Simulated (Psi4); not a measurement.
**SiNHF3 (SMILES [NH][Si](F)(F)F): a chain of runs**

Wanted: a structure relaxation (doublet SiNHF3, UCAM-B3LYP/def2-SVPD), then the energy (singlet [SiNHF3]+, CAM-B3LYP/def2-SVPD), then a geometry optimisation (singlet [SiNHF3]+, CAM-B3LYP/def2-SVPD), then a single-point energy (singlet [SiNHF3]−, CAM-B3LYP/def2-SVPD), then a geometry optimisation (singlet [SiNHF3]−, CAM-B3LYP/def2-SVPD) of F3HNSi. 

The calculation is run with Psi4 1.11.

## (1) The structure to begin with

The species is SiNHF3 (6 atoms), meant as a doublet with charge 0. As SMILES, `[NH][Si](F)(F)F`. Geometry: relaxed at PBE0-D4/def2-TZVP. The run starts from this shape.

Bond lengths: N1–Si2 1.723 Å, Si2–F3 1.568 Å, Si2–F4 1.573 Å, Si2–F5 1.573 Å, N1–H6 1.021 Å. Angles: N1–Si2–F3 109.4°, N1–Si2–F4 111.5°, N1–Si2–F5 111.4°, F3–Si2–F4 107.8°, F3–Si2–F5 107.8°, F4–Si2–F5 108.9°, Si2–N1–H6 114.3°.

## (2) A geometry optimisation at UCAM-B3LYP/def2-SVPD (density fitting) (run 1)

run.py

```python
import psi4

psi4.set_memory('1600 MB')
psi4.set_num_threads(1)
psi4.core.set_output_file('psi4.out', False)

m = psi4.geometry("""
0 2
N     -1.84153811     1.14252841     1.34907548
Si     0.36585098    -0.16931946    -0.65403421
F     -0.16459515     0.73245785    -3.42531757
F      0.23262529    -3.13959098    -0.62398757
F      3.12239448     0.67954551     0.06727425
H     -1.63518002     0.63381414     3.19968427
units bohr
symmetry c1
""")

psi4.set_options(dict(basis='def2-SVPD', reference='uks'))

e_tot, wfn = psi4.optimize('cam-b3lyp', molecule=m, return_wfn=True)
print(f'total energy {e_tot:.8f} hartree = {e_tot * 27.211386:.5f} eV')
print(m.to_string(dtype='xyz', units='Angstrom'))
```

Started as:

```
python run.py
```

psi4.out:

```text
gradient() will perform analytic gradient computation.

   => Loading Basis Set <=

    Name: DEF2-SVPD
    Role: ORBITAL
    Keyword: BASIS

         ---------------------------------------------------------
                                   SCF
                              UKS Reference
                        1 Threads,   1525 MiB Core
         ---------------------------------------------------------

  ==> Geometry <==

    Molecular point group: c1
    Full point group: C1

    Geometry (in Bohr), charge = 0, multiplicity = 2:

       Center              X                  Y                   Z               Mass
    ------------   -----------------  -----------------  -----------------  -----------------
         N           -2.275743666599     1.351771513603     2.067539063044    14.003074004430
         SI          -0.068354576599     0.039923643603     0.064429373044    27.976926534650
         F           -0.598800706599     0.941700953603    -2.706853986956    18.998403162730
         F           -0.201580266599    -2.930347876397     0.094476013044    18.998403162730
         F            2.688188923401     0.888788613603     0.785737833044    18.998403162730
         H           -2.069385576599     0.843057243603     3.918147853044     1.007825032230

  Running in c1 symmetry.

  Rotational constants: A =      0.13652  B =      0.13458  C =      0.13342 [cm^-1]
  Rotational constants: A =   4092.89483  B =   4034.59420  C =   3999.83400 [MHz]
  Nuclear repulsion =  256.064953510434805

  Charge       = 0
  Multiplicity = 2
  Electrons    = 49
  Nalpha       = 25
  Nbeta        = 24

  ==> Algorithm <==

  SCF Algorithm Type is DF.
  DIIS enabled.
  MOM disabled.
  Fractional occupation disabled.
  Guess Type is SAD.
  Energy threshold   = 1.00e-08
  Density threshold  = 1.00e-08
  Integral threshold = 1.00e-12

  ==> Primary Basis <==

  Basis Set: DEF2-SVPD
    Blend: DEF2-SVPD
    Number of shells: 49
    Number of basis functions: 121
    Number of Cartesian functions: 131
    Spherical Harmonics?: true
    Max angular momentum: 2

  ==> DFT Potential <==

   => LibXC <=

    Version 7.1.2

   => Composite Functional: CAM-B3LYP <=

    CAM-B3LYP Hyb-GGA Exchange-Correlation Functional

    Deriv               =              1
    GGA                 =           TRUE
    Meta                =          FALSE

    Exchange Hybrid     =           TRUE
    MP2 Hybrid          =          FALSE

   => Exchange Functionals <=

    0.3500         Becke 88 [omega = 0.3300]
    0.4600   Short-range recipe for B88 functional - erf [omega = 0.3300]

   => Exact (HF) Exchange <=

    0.4600            HF,LR [omega = 0.3300]
    0.1900               HF

   => Correlation Functionals <=

    0.1900   Vosko, Wilk & Nusair (VWN5)
    0.8100   Lee, Yang & Parr

   => LibXC Density Thresholds  <==

    XC_HYB_GGA_XC_CAM_B3LYP:  1.00E-14

   => Molecular Quadrature <=

    Radial Scheme          =       TREUTLER
    Pruning Scheme         =           NONE
    Nuclear Scheme         =       TREUTLER

    Blocking Scheme        =         OCTREE
    BS radius alpha        =              1
    Pruning alpha          =              1
    Radial Points          =             75
    Spherical Points       =            302
    Total Points           =         131141
    Total Blocks           =           1058
    Max Points             =            256
    Max Functions          =            119
    Weights Tolerance      =       1.00E-15

   => Loading Basis Set <=

    Name: (DEF2-SVPD AUX)
    Role: JKFIT
    Keyword: DF_BASIS_SCF

  ==> Integral Setup <==

  DFHelper Memory: AOs need 0.153 GiB; user supplied 0.733 GiB.
  SCF_SUBTYPE=INCORE selected. In-core MEM_DF algorithm will be used.
  Using in-core AOs.

  ==> MemDFJK: Density-Fitted J/K Matrices <==

    J tasked:                   Yes
    K tasked:                   Yes
    wK tasked:                  Yes
    Omega:                3.300E-01
    Memory [MiB]:               750
    Algorithm:                 Core
    Schwarz Cutoff:           1E-12
    Mask sparsity (%):       0.2322
    Fitting Condition:        1E-10

   => Auxiliary Basis Set <=

  Basis Set: (DEF2-SVPD AUX)
    Blend: DEF2-UNIVERSAL-JKFIT
    Number of shells: 144
    Number of basis functions: 454
    Number of Cartesian functions: 547
    Spherical Harmonics?: true
    Max angular momentum: 4

  Cached 100.0% of DFT collocation blocks in 0.385 [GiB].

  Minimum eigenvalue in the overlap matrix is 5.1321373882E-04.
  Reciprocal condition number of the overlap matrix is 6.6729415510E-05.
    Using symmetric orthogonalization.

  ==> Pre-Iterations <==

  SCF Guess: Superposition of Atomic Densities via on-the-fly atomic UHF (no occupation information).

   -------------------------
    Irrep   Nso     Nmo
   -------------------------
     A        121     121
   -------------------------
    Total     121     121
   -------------------------

  ==> Iterations <==

                           Total Energy        Delta E     RMS |[F,P]|

[... 2 lines left out ...]
   @DF-UKS iter   2:  -643.89094045574836    3.29331e-02   6.57580e-03 DIIS/ADIIS
[... 4 lines left out ...]
   @DF-UKS iter   7:  -644.09601617661792   -1.26262e-06   3.22581e-06 DIIS
[... 4 lines left out ...]
   @DF-UKS iter  12:  -644.09601633267721   -9.66338e-12   6.19228e-09 DIIS
[... 12 lines left out ...]
   @S   Expected:                5.000000000E-01
[... 51 lines left out ...]
    One-Electron Energy =               -1402.4106409265782531
[... 4 lines left out ...]
    Total Energy =                       -644.0960163326772090
[... 151 lines left out ...]
	                                 ==> Convergence Check <==
[... 150 lines left out ...]
                           Total Energy        Delta E     RMS |[F,P]|
[... 5 lines left out ...]
   @DF-UKS iter   4:  -644.09802055399018   -2.47006e-06   3.70492e-06 DIIS
[... 4 lines left out ...]
   @DF-UKS iter   9:  -644.09802065639030   -6.09361e-11   2.95104e-08 DIIS
[... 12 lines left out ...]
   @Spin Contamination Metric:   2.944912048E-03
[... 5 lines left out ...]
    Final Occupation by Irrep:
[... 13 lines left out ...]
    DFT Exchange-Correlation Energy =     -44.6592902531571880
[... 27 lines left out ...]
 Dipole Y            :         -1.0307633            0.9827043           -0.0480590
[... 101 lines left out ...]
	   Step    Total Energy     Delta E     Max Force     RMS Force      Max Disp      RMS Disp
[... 115 lines left out ...]
   @DF-UKS iter   1:  -644.09817425130166   -1.45194e-02   4.64107e-05 DIIS
[... 4 lines left out ...]
   @DF-UKS iter   6:  -644.09818856618790   -4.23256e-10   1.39910e-07 DIIS
[... 4 lines left out ...]
   @DF-UKS iter  11:  -644.09818856644836   -1.37561e-11   5.03367e-09 DIIS
[... 12 lines left out ...]
   @S   Expected:                5.000000000E-01
[... 14 lines left out ...]
    One-Electron Energy =               -1394.6942661868395135
[... 4 lines left out ...]
    Total Energy =                       -644.0981885664483571
[... 119 lines left out ...]
	                                 ==> Convergence Check <==
[... 101 lines left out ...]
                           Total Energy        Delta E     RMS |[F,P]|
[... 5 lines left out ...]
   @DF-UKS iter   4:  -644.09819363564338   -6.06724e-09   3.06943e-07 DIIS
[... 4 lines left out ...]
   @DF-UKS iter   9:  -644.09819363702911   -1.48248e-10   1.42595e-08 DIIS
[... 12 lines left out ...]
   @S^2 Observed:                7.529438882E-01
[... 14 lines left out ...]
    Nuclear Repulsion Energy =            252.1539509829500787
[... 4 lines left out ...]
    VV10 Nonlocal Energy =                  0.0000000000000000
[... 70 lines left out ...]
    Weights Tolerance      =       1.00E-15
[... 131 lines left out ...]
    Weights Tolerance      =       1.00E-15
[... 24 lines left out ...]
   @DF-UKS iter   3:  -644.09819471705896   -8.01145e-08   7.61422e-07 DIIS
[... 4 lines left out ...]
   @DF-UKS iter   8:  -644.09819472424999   -6.23231e-10   3.99291e-08 DIIS
[... 12 lines left out ...]
   @S^2 Expected:                7.500000000E-01
[... 11 lines left out ...]
  @DF-UKS Final Energy:  -644.09819472460492
[... 7 lines left out ...]
    Empirical Dispersion Energy =           0.0000000000000000
[... 27 lines left out ...]
 Dipole Z            :         -2.1008543            2.9015750            0.8007207
[... 102 lines left out ...]
	  Convergence Criteria     1.00e-06 *    3.00e-04 *             o    1.20e-03 *             o
[... 96 lines left out ...]
   @DF-UKS iter   2:  -644.09819398995592   -3.06333e-08   1.86428e-06 DIIS
[... 4 lines left out ...]
   @DF-UKS iter   7:  -644.09819401751531   -1.18041e-09   5.98984e-08 DIIS
[... 12 lines left out ...]
   @Spin Contamination Metric:   2.943535641E-03
[... 42 lines left out ...]
    Final Occupation by Irrep:
[... 13 lines left out ...]
    DFT Exchange-Correlation Energy =     -44.6520517946803182
    Empirical Dispersion Energy =           0.0000000000000000
    VV10 Nonlocal Energy =                  0.0000000000000000
    Total Energy =                       -644.0981940185967005

  UHF NO Occupations:
  HONO-2 :   23  A 1.9997287
  HONO-1 :   24  A 1.9990848
  HONO-0 :   25  A 1.0000000
  LUNO+0 :   26  A 0.0009152
  LUNO+1 :   27  A 0.0002713
  LUNO+2 :   28  A 0.0002261
  LUNO+3 :   29  A 0.0000540

Computation Completed

Properties will be evaluated at   0.000000,   0.000000,   0.000000 [a0]

Properties computed using the SCF density matrix

 Multipole Moments:

 ------------------------------------------------------------------------------------
     Multipole            Electronic (a.u.)      Nuclear  (a.u.)        Total (a.u.)
 ------------------------------------------------------------------------------------

 L = 1.  Multiply by 2.5417464519 to convert [e a0] to [Debye]
 Dipole X            :          1.8524660           -2.0127272           -0.1602612
 Dipole Y            :         -1.0221337            0.9910912           -0.0310425
 Dipole Z            :         -2.1006970            2.9020507            0.8013537
 Magnitude           :                                                    0.8178111

 ------------------------------------------------------------------------------------

	total time  =         12 seconds =       0.20 minutes

         ------------------------------------------------------------
                                   SCF GRAD
         ------------------------------------------------------------

  ==> Geometry <==

    Molecular point group: c1
    Full point group: C1

    Geometry (in Bohr), charge = 0, multiplicity = 2:

       Center              X                  Y                   Z               Mass
    ------------   -----------------  -----------------  -----------------  -----------------
         N           -2.284655783663     1.353912125641     2.099674352253    14.003074004430
         SI          -0.083000777908     0.048254858202     0.078374559350    27.976926534650
         F           -0.620042956787     0.964920435866    -2.748332119761    18.998403162730
         F           -0.198689266753    -2.980706813819     0.086744388810    18.998403162730
         F            2.737949920770     0.900211701040     0.788016517152    18.998403162730
         H           -2.131085080436     0.878310349611     3.969227313270     1.007825032230

  Nuclear repulsion =  252.178793553926141

   => Molecular Quadrature <=

    Radial Scheme          =       TREUTLER
    Pruning Scheme         =           NONE
    Nuclear Scheme         =       TREUTLER

    Blocking Scheme        =         OCTREE
    BS radius alpha        =              1
    Pruning alpha          =              1
    Radial Points          =             75
    Spherical Points       =            302
    Total Points           =         131182
    Total Blocks           =           1071
    Max Points             =            256
    Max Functions          =            119
    Weights Tolerance      =       1.00E-15

  -Total Gradient:
     Atom            X                  Y                   Z
    ------   -----------------  -----------------  -----------------
       1       -0.000026540550     0.000031809874    -0.000066842840
       2       -0.000007698844    -0.000026514976     0.000091691283
       3        0.000200958160    -0.000072596705     0.000025525915
       4       -0.000091449693    -0.000045363847     0.000096343418
       5        0.000033819406    -0.000178910203     0.000184451206
       6       -0.000103023854     0.000072502160    -0.000025437672

	total time  =          4 seconds =       0.07 minutes

    			-----------------------------------------

    			 OPTKING 3.0: for geometry optimizations

    			        with contributions from

    			-----------------------------------------

	                            ===> Fragment 1 <==

	 Z (Atomic Numbers)          Masses                          Geom
	       7.000000            14.003074         -2.28465578  1.35391213  2.09967435
	      14.000000            27.976927         -0.08300078  0.04825486  0.07837456
	       9.000000            18.998403         -0.62004296  0.96492044 -2.74833212
	       9.000000            18.998403         -0.19868927 -2.98070681  0.08674439
	       9.000000            18.998403          2.73794992  0.90021170  0.78801652
	       1.000000             1.007825         -2.13108508  0.87831035  3.96922731

	 - Coordinate -           - BOHR/RAD -       - ANG/DEG -
	 R(1,2)           =         3.261545           1.725936
	 R(1,6)           =         1.935203           1.024065
	 R(2,3)           =         3.019762           1.597989
[... 11 lines of this table left out ...]
	 D(5,2,1,6)       =        -1.073303         -61.495726

	        --- Internal Coordinate Step in ANG or DEG, aJ/ANG or AJ/DEG ---
	-------------------------------------------------------------------------------
	           Coordinate      Previous         Force          Change          New
	           ----------      --------        ------          ------        ------
	               R(1,2)       1.72594        0.00015        0.00001       1.72595
	               R(1,6)       1.02407       -0.00008       -0.00003       1.02404
	               R(2,3)       1.59799       -0.00003       -0.00001       1.59798
[... 11 lines of this table left out ...]
	           D(5,2,1,6)     -61.49573       -0.00000       -0.05327     -61.54899
	-------------------------------------------------------------------------------

	                                 ==> Convergence Check <==

	Measures of convergence in internal coordinates in au.

	Criteria marked as inactive (o), active & met (*), and active & unmet ( ).

	----------------------------------------------------------------------------------------------
	   Step    Total Energy     Delta E     Max Force     RMS Force      Max Disp      RMS Disp
	----------------------------------------------------------------------------------------------
	  Convergence Criteria     1.00e-06 *    3.00e-04 *             o    1.20e-03 *             o
	----------------------------------------------------------------------------------------------
	     6    -644.09819402    7.06e-07 *    2.89e-05 *    1.54e-05 o    9.30e-04 *    3.83e-04 o  ~
	----------------------------------------------------------------------------------------------

Next Geometry in Ang
	Fragment 1 (Ang)

	    N  -1.2087005316   0.7166103209   1.1111311877
	   Si  -0.0437786853   0.0254639585   0.0414768677
	    F  -0.3282464099   0.5106325078  -1.4542584940
	    F  -0.1051577317  -1.5773909210   0.0459302704
	    F   1.4489901293   0.4764422564   0.4168473650
	    H  -1.1281320567   0.4646818158   2.1004201001

    Final optimized geometry and variables:
    Molecular point group: c1
    Full point group: C1

    Geometry (in Bohr), charge = 0, multiplicity = 2:

    N           -2.284655783663     1.353912125641     2.099674352253
    SI          -0.083000777908     0.048254858202     0.078374559350
    F           -0.620042956787     0.964920435866    -2.748332119761
    F           -0.198689266753    -2.980706813819     0.086744388810
    F            2.737949920770     0.900211701040     0.788016517152
    H           -2.131085080436     0.878310349611     3.969227313270

[set-up sections that repeat, and orbital energies of the middle runs, are left out above]
```

The script printed:

```text
Some dependencies such as QCElemental have not yet finished migration to pydantic v2. If issues are encountered please downgrade pydantic or upgrade QCElemental as appropriate
	Previous geometry is closer to target in internal coordinates, so using that one.

	Best geometry has RMS(Delta(q)) = 8.21e-09

	Energy has increased in a minimization.
	Energy ratio indicates iffy step.
	Intrafrag trust radius decreased to   0.25.
	Previous geometry is closer to target in internal coordinates, so using that one.

	Best geometry has RMS(Delta(q)) = 7.47e-09

Optimizer: Optimization complete!
total energy -644.09819402 hartree = -17526.80458 eV
6
0 2 F3HNSi
N                    -1.208987774940     0.716459442139     1.111099817041
Si                   -0.043922120137     0.025535371265     0.041474030704
F                    -0.328112602368     0.510613904770    -1.454354725130
F                    -0.105141831971    -1.577322117562     0.045903153712
F                     1.448860702027     0.476371516969     0.417000382508
H                    -1.127721658566     0.464781820910     2.100424638151
```

Wall time 1.8 min (1 thread of AMD EPYC 7R43 (Zen 3), shared host); peak memory 0.82 GiB.

The path in brief:

```tsv
step	energy from the first frame kept (eV)	largest force (eV/Å)
0	0.0000	1.2909
1	-0.0545	0.4616
2	-0.0591	0.0710
3	-0.0592	0.0243
4	-0.0593	0.0130
5	-0.0593	0.0133
```

After the run. Bond lengths: N1–Si2 1.726 Å, Si2–F3 1.598 Å, Si2–F4 1.604 Å, Si2–F5 1.604 Å, N1–H6 1.024 Å. Angles: N1–Si2–F3 109.8°, N1–Si2–F4 111.9°, N1–Si2–F5 111.8°, F3–Si2–F4 107.4°, F3–Si2–F5 107.4°, F4–Si2–F5 108.4°, Si2–N1–H6 116.5°.

## (3) The singlet cation: the energy at CAM-B3LYP/def2-SVPD (density fitting) (run 2)

f3hnsi.xyz

```xyz
6
F3HNSi
N     -0.979216     0.605733     0.730905
Si     0.185850    -0.085191    -0.338721
F     -0.098341     0.399887    -1.834549
F      0.124630    -1.688049    -0.334291
F      1.678632     0.365645     0.036806
H     -0.897950     0.354055     1.720230
```

job.py

```python
import psi4

psi4.set_memory('1600 MB')
psi4.set_num_threads(1)
psi4.set_output_file('psi4.out', False)

with open('f3hnsi.xyz') as f:
    atoms = ''.join(f.readlines()[2:])
m = psi4.geometry('1 1\n' + atoms + 'symmetry c1')

psi4.set_options({
    'basis': 'def2-SVPD',
    'reference': 'rks',
})

e_tot, wfn = psi4.energy("cam-b3lyp", return_wfn=True)
print(f'total energy {e_tot:.8f} hartree = {e_tot * 27.211386:.5f} eV')
for k, v in sorted(psi4.core.scalar_variables().items()):
    print(f'{k:45s} {v:18.10f}')
```

Started as:

```
python job.py
```

psi4.out, shortened:

```text
[...]
  Running in c1 symmetry.
[...]
  Nuclear repulsion =  252.178816401264328
[...]
  Multiplicity = 1
[...]
  Nalpha       = 24
  Nbeta        = 24
[...]
    Number of basis functions: 121
[...]
   @DF-RKS iter   1:  -643.43902645537469   -1.64676e-01   5.26573e-03 ADIIS/DIIS
[...]
   @DF-RKS iter  11:  -643.59541353780514   -1.34855e-07   6.58338e-07 DIIS
[...]
  @DF-RKS Final Energy:  -643.59541353780514
   => Energetics <=
    Nuclear Repulsion Energy =            252.1788164012643279
    One-Electron Energy =               -1381.8795252477270878
    Two-Electron Energy =                 530.4951692405481936
    DFT Exchange-Correlation Energy =     -44.3898739318905839
    Empirical Dispersion Energy =           0.0000000000000000
    VV10 Nonlocal Energy =                  0.0000000000000000
    Total Energy =                       -643.5954135378051433
[...]
```

On the terminal:

```text
total energy -643.59541354 hartree = -17513.12323 eV
CURRENT ENERGY                                   -643.5954135378
CURRENT REFERENCE ENERGY                         -643.5954135378
DD SOLVATION ENERGY                                 0.0000000000
DFT FUNCTIONAL TOTAL ENERGY                      -643.5954135378
DFT TOTAL ENERGY                                 -643.5954135378
DFT VV10 ENERGY                                     0.0000000000
DFT XC ENERGY                                     -44.3898739319
GRID ELECTRONS ALPHA                               24.0000345814
GRID ELECTRONS BETA                                24.0000345814
GRID ELECTRONS TOTAL                               48.0000691628
NUCLEAR REPULSION ENERGY                          252.1788164013
ONE-ELECTRON ENERGY                             -1381.8795252477
PCM POLARIZATION ENERGY                             0.0000000000
PE ENERGY                                           0.0000000000
SCF ITERATION ENERGY                             -643.5954135378
SCF ITERATIONS                                     11.0000000000
SCF TOTAL ENERGY                                 -643.5954135378
TWO-ELECTRON ENERGY                               530.4951692405
XC GRID RADIAL POINTS                              75.0000000000
XC GRID SPHERICAL POINTS                          302.0000000000
XC GRID TOTAL POINTS                           131185.0000000000
```

It took 12 s on 1 thread of AMD EPYC 7R43 (Zen 3), shared host; peak memory 0.75 GiB.

(Part 1 of 3 ends here.)
